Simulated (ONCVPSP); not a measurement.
**Pseudopotential generation for P: ONCV, PBE**

Do these settings give a usable potential? It is generated, then checked for transferability, scattering, ghosts and hardness.

The numbers are computed with ONCVPSP 4.0.1.1 (patched build) (PBE, scalar-relativistic, spin-unpolarised reference atom).

## 1. Starting point

The settings as typed:

* element: phosphorus (P, Z = 15)
* type: optimised norm-conserving Vanderbilt (ONCV)
* frozen core: [Ne]
* valence charge: 5
* reference configuration: 3s2 3p3
* partial waves: 3s: rc 1.40 bohr, ncon 4, nbas 9, qcut 5.5 1/bohr, 3 projectors, debl 3.1 Ha; 3p: rc 1.30 bohr, ncon 4, nbas 8, qcut 5.7 1/bohr, 2 projectors, debl 1.4 Ha; d scattering state at 0.36 Ha: rc 1.35 bohr, ncon 4, nbas 7, qcut 7.5 1/bohr, 2 projectors, debl 3.6 Ha
* local potential: polynomial inside 1.20 bohr (lpopt 5, dvloc0 3 Ha)
* core correction: Teter function, fcfact 4.75, rcfact 1.25

The nodes and maxima of the atom's own shells, from an earlier all-electron run, set the scale for the radii.

All-electron outer shells of the reference configuration (PBE, scalar-relativistic, ld1.x):

```json
{"shell": "2s", "level (eV)": "-173.99", "outermost node (bohr)": "0.14", "outermost maximum (bohr)": "0.42"}
{"shell": "2p", "level (eV)": "-124.49", "outermost node (bohr)": "–", "outermost maximum (bohr)": "0.36"}
{"shell": "3s", "level (eV)": "-13.97", "outermost node (bohr)": "0.65", "outermost maximum (bohr)": "1.58"}
{"shell": "3p", "level (eV)": "-5.51", "outermost node (bohr)": "0.64", "outermost maximum (bohr)": "1.83"}
```

## 2. Generating the potential

P.dat reads:

```
# ATOM AND REFERENCE CONFIGURATION
# atsym  z   nc   nv     iexc    psfile
  P 15.00    3    2        4      upf
#
#   n    l    f
    1    0    2.00
    2    0    2.00
    2    1    6.00
    3    0    2.00
    3    1    3.00
#
# PSEUDOPOTENTIAL AND OPTIMIZATION
# lmax
    2
#
#   l,   rc,      ep,       ncon, nbas, qcut
    0    1.40    0.00    4    9    5.50
    1    1.30    0.00    4    8    5.70
    2    1.35    0.36    4    7    7.50
#
# LOCAL POTENTIAL
# lloc, lpopt,  rc(5),   dvloc0
    4    5    1.20    3.00
#
# VANDERBILT-KLEINMAN-BYLANDER PROJECTORs
# l, nproj, debl
    0    3    3.10
    1    2    1.40
    2    2    3.60
#
# MODEL CORE CHARGE
# icmod, fcfact, rcfact
    3    4.75    1.25
#
# LOG DERIVATIVE ANALYSIS
# epsh1, epsh2, depsh
   -2.00    5.00    0.02
#
# OUTPUT GRID
# rlmax, drl
    6.00    0.01
#
# TEST CONFIGURATIONS
# ncnf
    4
# nvcnf
#   n    l    f
    2
    3    0    2.00
    3    1    2.00
#
    2
    3    0    2.00
    3    1    1.00
#
    2
    3    0    2.00
    3    1    0.00
#
    2
    3    0    2.00
    3    1    2.50
#
```

Launch:

```console
$ oncvpsp.x < P.dat > P.out
```

What the program wrote to P.out (without the consistency checks and plot data):

```text
ONCVPSP  (Optimized Norm-Conservinng Vanderbilt PSeudopotential)
scalar-relativistic version 4.0.1.1, modified

#   n    l    f        energy (Ha)
    1    0    2.00    -7.6591891E+01
    2    0    2.00    -6.3940627E+00
    2    1    6.00    -4.5750485E+00
    3    0    2.00    -5.1336413E-01
    3    1    3.00    -2.0237180E-01

Reference configufation results
  iterations    26
  all-electron total energy (Ha)   -3.41902143D+02

Begin loop to  construct optimized pseudo wave functions
and semi-local pseudopoentials for all angular momenta

   Wellstate for l =  0  n =  5
     eigenvalue =   2.5866
     asymptotic potential =   3.0866
     half-point radius =  3.2739

   Wellstate for l =  0  n =  6
     eigenvalue =   5.6866
     asymptotic potential =   6.1866
     half-point radius =  3.0181

Calculating optimized projector #   1

 for l=   0

    Fraction of norm inside rc  0.258387
    Optimizing pswf for qcut=   5.49 a_B^-1,  ecut=  15.07 Ha
    Residual kinetic energy error=  3.60D-05 Ha

    Energy error per electron        Cutoff
         Ha          eV             Ha
         0.01000     0.27211        7.31
         0.00100     0.02721       10.56
         0.00010     0.00272       13.37
         0.00001     0.00027       79.60

Calculating optimized projector #   2

 for l=   0

    Fraction of norm inside rc  0.094598
    Optimizing pswf for qcut=   5.49 a_B^-1,  ecut=  15.07 Ha
    Residual kinetic energy error=  1.85D-03 Ha

    Energy error per electron        Cutoff
         Ha          eV             Ha
         0.01000     0.27211        9.45
         0.00100     0.02721       38.68
         0.00010     0.00272      148.29
         0.00001     0.00027      169.74

Calculating optimized projector #   3

 for l=   0

    Fraction of norm inside rc  0.062715
    Optimizing pswf for qcut=   5.49 a_B^-1,  ecut=  15.07 Ha
    Residual kinetic energy error=  4.85D-03 Ha

    Energy error per electron        Cutoff
         Ha          eV             Ha
         0.01000     0.27211       13.91
         0.00100     0.02721       84.59
         0.00010     0.00272      195.17
         0.00001     0.00027      241.69

   Wellstate for l =  1  n =  4
     eigenvalue =   1.1976
     asymptotic potential =   1.6976
     half-point radius =  3.1797

Calculating optimized projector #   1

 for l=   1

    Fraction of norm inside rc  0.117947
    Optimizing pswf for qcut=   5.71 a_B^-1,  ecut=  16.28 Ha
    Residual kinetic energy error=  1.09D-03 Ha

    Energy error per electron        Cutoff
         Ha          eV             Ha
         0.01000     0.27211        3.06
         0.00100     0.02721       17.50
         0.00010     0.00272      109.72
         0.00001     0.00027      130.71

Calculating optimized projector #   2

 for l=   1

    Fraction of norm inside rc  0.132886
    Optimizing pswf for qcut=   5.71 a_B^-1,  ecut=  16.28 Ha
    Residual kinetic energy error=  2.24D-02 Ha

    Energy error per electron        Cutoff
         Ha          eV             Ha
         0.01000     0.27211       25.55
         0.00100     0.02721      131.39
         0.00010     0.00272      160.25
         0.00001     0.00027      204.46

   Wellstate for l =  2  n =  3
     eigenvalue =   0.3600
     asymptotic potential =   0.8600
     half-point radius =  3.5627

   Wellstate for l =  2  n =  5
     eigenvalue =   3.9600
     asymptotic potential =   4.4600
     half-point radius =  2.8919

Calculating optimized projector #   1

 for l=   2

    Fraction of norm inside rc  0.127419
    Optimizing pswf for qcut=   7.49 a_B^-1,  ecut=  28.01 Ha
    Residual kinetic energy error=  2.75D-04 Ha

    Energy error per electron        Cutoff
         Ha          eV             Ha
         0.01000     0.27211       14.90
         0.00100     0.02721       23.50
         0.00010     0.00272       45.63
         0.00001     0.00027       89.64

Calculating optimized projector #   2

 for l=   2

    Fraction of norm inside rc  0.132288
    Optimizing pswf for qcut=   7.49 a_B^-1,  ecut=  28.01 Ha
    Residual kinetic energy error=  6.82D-03 Ha

    Energy error per electron        Cutoff
         Ha          eV             Ha
         0.01000     0.27211       26.48
         0.00100     0.02721       40.46
         0.00010     0.00272      101.57
         0.00001     0.00027      121.44

Construct Vanderbilt / Kleinmman-Bylander projectors

B matrix Hermiticity error, ll=   0
   1   2   -1.6286E-04
   1   3    3.0486E-04
   2   3    1.3888E-04

  Orthonormal projector coefficients -3.3195E+01  7.2801E+00  1.1674E+00

B matrix Hermiticity error, ll=   1
   1   2    5.3921E-05

  Orthonormal projector coefficients -1.2200E+02  1.5060E+00

B matrix Hermiticity error, ll=   2
   1   2   -1.0639E-04

  Orthonormal projector coefficients -6.2324E+00 -1.9773E+00

Model core correction analysis
  based on d2Exc/dn_idn_j

d2excae - all-electron derivatives

   -3.600912D-02   -2.855045D-02
   -2.855124D-02   -2.687748D-02

d2excps - pseudofunction derivatives with no core correction

   -3.842997D-02   -2.990144D-02
   -2.990355D-02   -2.758362D-02

rms 2nd derivative error    1.582169E-03

rmatch, rhocmatch    1.0471    1.1521

Teter function model core charge with specified parameters

d2excps - pseudofunction derivatives with core correction

   -3.671090D-02   -2.886080D-02
   -2.886285D-02   -2.696469D-02

rms 2nd derivative error    4.163867E-04

Pseudoatom total energy   -6.425600

Diagnostic tests using Vanderbilt-Kleinman-Bylander pseudopotentials
  1 or more projectors used as specified by nproj input data

   l    rcore       rmatch      e in        delta e   norm test  slope test

   0   1.4037327   1.4463531  -0.5133641  -0.0000020   1.0000322   1.0000098
   0   1.4037327   1.4463531   2.5866359   0.0000066   1.0002506   1.0002506
   0   1.4037327   1.4463531   5.6866359   0.0000675   1.0003030   1.0003030

   1   1.3064977   1.3461658  -0.2023718   0.0000059   1.0000345   1.0000270
   1   1.3064977   1.3461658   1.1976282   0.0000267   1.0001507   1.0001507

   2   1.3542428   1.3953606   0.3600000   0.0000176   1.0000565   1.0000565
   2   1.3542428   1.3953606   3.9600000  -0.0000021   1.0002188   1.0002188

 Testing for bound ghosts
   n   l    E NL Schr. Eq   E Basis Diag.   E Cutoff

       0                       -5.026990    225.90  WARNING - GHOST(-)
   1   0       -0.513366       -0.496487    225.90

       1                      -64.125262    175.57  WARNING - GHOST(-)
   2   1       -0.202366       -0.128216    175.57

 Testing for highly-localized positive-energy ghosts
       l    <radius>/rc     E Basis Diag.   E Cutoff

       1        0.511250       38.000464    175.57  WARNING - GHOST(+)

       1        0.730259       72.574860    175.57  WARNING - GHOST(+)

Test configuration 0

   n   l     f        eae           eps        diff
   1   0  2.0000  -76.59189075
   2   0  2.0000   -6.39406272
   2   1  6.0000   -4.57504848
   3   0  2.0000   -0.51336413   -0.51336609   -1.96D-06
   3   1  3.0000   -0.20237180   -0.20236591    5.88D-06

    Total energies and differences
      AE_ref= -3.41902143D+02  AE_tst= -3.41902143D+02  dif=  0.00D+00
      PS_ref= -6.42560021D+00  PS_tst= -6.42560021D+00  dif=  1.15D-14
      PSP excitation error= -1.15D-14

Test configuration 1

   n   l     f        eae           eps        diff
   1   0  2.0000  -76.99054902
   2   0  2.0000   -6.78485345
   2   1  6.0000   -4.96658816
   3   0  2.0000   -0.85579034   -0.85571164    7.87D-05
   3   1  2.0000   -0.52239719   -0.52232202    7.52D-05

    Total energies and differences
      AE_ref= -3.41902143D+02  AE_tst= -3.41544589D+02  dif=  3.58D-01
      PS_ref= -6.42560021D+00  PS_tst= -6.06805321D+00  dif=  3.58D-01
      PSP excitation error=  6.70D-06

Test configuration 2

   n   l     f        eae           eps        diff
   1   0  2.0000  -77.48150135
   2   0  2.0000   -7.25895834
   2   1  6.0000   -5.44219278
   3   0  2.0000   -1.24787342   -1.24737703    4.96D-04
   3   1  1.0000   -0.89209700   -0.89164416    4.53D-04

    Total energies and differences
      AE_ref= -3.41902143D+02  AE_tst= -3.40840950D+02  dif=  1.06D+00
      PS_ref= -6.42560021D+00  PS_tst= -5.36459803D+00  dif=  1.06D+00
      PSP excitation error=  1.91D-04

Test configuration 3

   n   l     f        eae           eps        diff
   1   0  2.0000  -78.05541584
   2   0  2.0000   -7.80532563
   2   1  6.0000   -5.99094681
   3   0  2.0000   -1.67625132   -1.67430512    1.95D-03

    Total energies and differences
      AE_ref= -3.41902143D+02  AE_tst= -3.39748055D+02  dif=  2.15D+00
      PS_ref= -6.42560021D+00  PS_tst= -4.27262694D+00  dif=  2.15D+00
      PSP excitation error=  1.11D-03

Test configuration 4

   n   l     f        eae           eps        diff
   1   0  2.0000  -76.77876559
   2   0  2.0000   -6.57800579
   2   1  6.0000   -4.75928111
   3   0  2.0000   -0.67726367   -0.67724701    1.67D-05
   3   1  2.5000   -0.35518017   -0.35515878    2.14D-05

    Total energies and differences
      AE_ref= -3.41902143D+02  AE_tst= -3.41763421D+02  dif=  1.39D-01
      PS_ref= -6.42560021D+00  PS_tst= -6.28687581D+00  dif=  1.39D-01
      PSP excitation error= -2.68D-06
```

Wall time 5.3 s (1 thread of Intel Xeon Platinum 8375C at 2.90GHz, shared host).

All-electron and pseudo partial waves u(r) = r·R(r), from the program's wave files:

```tsv
r (bohr)	3s AE	3s PS	3p AE	3p PS
0.070	0.1846	0.0088	-0.0793	0.0026
0.140	-0.0060	0.0193	-0.1937	0.0108
0.210	-0.2112	0.0332	-0.2698	0.0253
0.280	-0.3365	0.0521	-0.2965	0.0463
0.350	-0.3750	0.0771	-0.2814	0.0723
0.420	-0.3442	0.1091	-0.2358	0.1015
0.490	-0.2665	0.1478	-0.1705	0.1331
0.560	-0.1611	0.1929	-0.0940	0.1671
0.630	-0.0423	0.2437	-0.0123	0.2046
0.700	0.0794	0.2992	0.0699	0.2452
0.770	0.1972	0.3582	0.1498	0.2870
0.840	0.3067	0.4188	0.2253	0.3273
0.910	0.4054	0.4791	0.2953	0.3646
0.980	0.4920	0.5370	0.3590	0.3999
1.050	0.5663	0.5911	0.4164	0.4358
1.120	0.6287	0.6404	0.4674	0.4739
1.190	0.6799	0.6841	0.5123	0.5134
1.260	0.7204	0.7213	0.5511	0.5512
1.330	0.7511	0.7511	0.5842	0.5841
1.400	0.7726	0.7726	0.6115	0.6115
1.470	0.7860	0.7860	0.6337	0.6337
1.540	0.7923	0.7923	0.6511	0.6511
1.610	0.7924	0.7924	0.6641	0.6640
1.680	0.7871	0.7871	0.6730	0.6730
1.750	0.7772	0.7772	0.6783	0.6783
1.820	0.7635	0.7635	0.6804	0.6804
```

Densities times 4π (e/bohr³); a dash where the program caps the true core:

```tsv
r (bohr)	pseudo valence	true core	model core
0.070	0.0359	–	5.423
0.210	0.0936	–	5.044
0.350	0.225	–	4.359
0.490	0.4032	–	3.492
0.630	0.6156	–	2.585
0.770	0.8495	–	1.759
0.910	1.036	3.082	1.093
1.050	1.15	1.129	0.6132
1.190	1.219	0.4153	0.3061
1.330	1.217	0.1536	0.1326
1.470	1.129	0.05732	0.04806
1.610	0.9948	0.02145	0.01343
1.750	0.8452	0.008081	0.002413
```

## 3. The configuration tests of the same run

The tests as a table, with energies relative to 3s2 3p3.

| valence configuration | charge | ΔE all-electron (eV) | error AE − PS (meV) |
| --- | --- | --- | --- |
| 3s2 3p2 | +1 | 9.730 | +0.2 |
| 3s2 3p1 | +2 | 28.877 | +5.2 |
| 3s2 3p0 | +3 | 58.616 | +30 |
| 3s2 3p2.5 | +0.5 | 3.775 | -0.1 |

## 4. Logarithmic derivatives

Taken from the files of the generation run. The phase is arctan(r·R′/R) of the radial function R, unwrapped, with energies in Ha. A pole is an energy at which the radial function vanishes at the test radius. The pseudo phase is shifted by a multiple of π to meet the all-electron one at the reference energy. Levels narrower than the energy grid can be missing from the poles. The last column is the largest difference on the grid between −0.5 and +0.5 Ha.

| channel | radius (bohr) | reference (Ha) | poles AE | poles PS | window around the reference with phases within 0.05 rad (Ha) | largest difference near zero (rad) |
| --- | --- | --- | --- | --- | --- | --- |
| s | 1.42 | -0.51 | 3.68 | 3.68 | the whole range | 0.000 |
| p | 1.32 | -0.20 | none | 4.55 | below 4.9 | 0.000 |
| d | 1.37 | 0.36 | 3.86 | 3.86 | the whole range | 0.000 |

Phases (rad) along the scan:

```tsv
E (Ha)	p AE	p PS	d AE	d PS
-1.98	0.977	0.966	1.063	1.063
-1.62	0.879	0.872	1.001	1.002
-1.26	0.746	0.742	0.919	0.919
-0.90	0.561	0.559	0.805	0.805
-0.54	0.305	0.305	0.640	0.640
-0.18	-0.021	-0.021	0.396	0.396
0.18	-0.369	-0.369	0.053	0.053
0.54	-0.667	-0.668	-0.348	-0.348
0.90	-0.891	-0.891	-0.703	-0.703
1.26	-1.050	-1.050	-0.960	-0.960
1.62	-1.165	-1.166	-1.135	-1.135
1.98	-1.251	-1.252	-1.257	-1.257
2.34	-1.317	-1.319	-1.347	-1.346
2.70	-1.370	-1.374	-1.415	-1.415
3.06	-1.413	-1.419	-1.472	-1.472
3.42	-1.449	-1.459	-1.519	-1.519
3.78	-1.481	-1.496	-1.562	-1.562
4.14	-1.509	-1.531	-1.602	-1.602
4.50	-1.534	-1.566	-1.641	-1.641
4.86	-1.557	-1.603	-1.682	-1.682
```

## 5. Convergence and ghost test

Read off the output, the cutoffs (Ha) at which the residual kinetic energy of the hardest occupied pseudo-wave falls to 1 and 0.1 mHa per electron: 18 Ha and 110 Ha.

The program's own ghost test: GHOST(-) flagged for s at -136.8 eV, p at -1744.9 eV; GHOST(+) flagged for p at 1034.0 eV, p at 1974.9 eV.

Cutoff (Ha) at which the first wave of each channel reaches a given error (Ha per electron):

```tsv
error	s	p	d
1.0e-02	7.3	3.1	14.9
3.2e-03	9.0	4.0	19.4
1.0e-03	10.6	17.5	23.5
3.2e-04	11.9	71.2	27.5
1.0e-04	13.4	109.7	45.6
3.2e-05	18.4	120.4	79.5
1.0e-05	79.6	130.7	89.6
```

## 6. Outcome

| quantity | value |
| --- | --- |
| cutoffs for 1 and 0.1 mHa per electron, occupied waves | 18 Ha and 110 Ha |
| bound ghosts | s at -136.79 eV, p at -1744.94 eV |
| GHOST(+) flags | p at 1034 eV, p at 1975 eV |
| largest test error (AE − PS) | +30 meV, for 3s2 3p0 |
| largest phase difference near zero energy, channels read | 0.000 rad |
| rms error of d²Exc/dn², without and with the model core | 1.58 and 0.42 mHa |

What this shows: It has a bound ghost (s, p), a state that the atom doesn't have, and that rules the file out. The worst unpolarised test, 3s2 3p0, is off by 30 meV on 58.6 eV; by total energies transferability rates as fair. That test lies far up in energy; among those under 40 eV, nearer to bonding, the largest error is 5.2 meV. It counts as soft on the atom at that tolerance, with 18 Ha needed at the looser tolerance. The tighter tolerance needs 110 Ha, and converged work needs a cutoff nearer that. At the looser tolerance the 3p wave is the slowest; 3s needs 11 Ha. That counts occupied waves only; other projectors can need more. Near zero energy the phases of the channels with partial waves agree within 0.001 rad. The program also flags highly localised states, GHOST(+) (p). These are tests on the free atom; a crystal test is still owed.
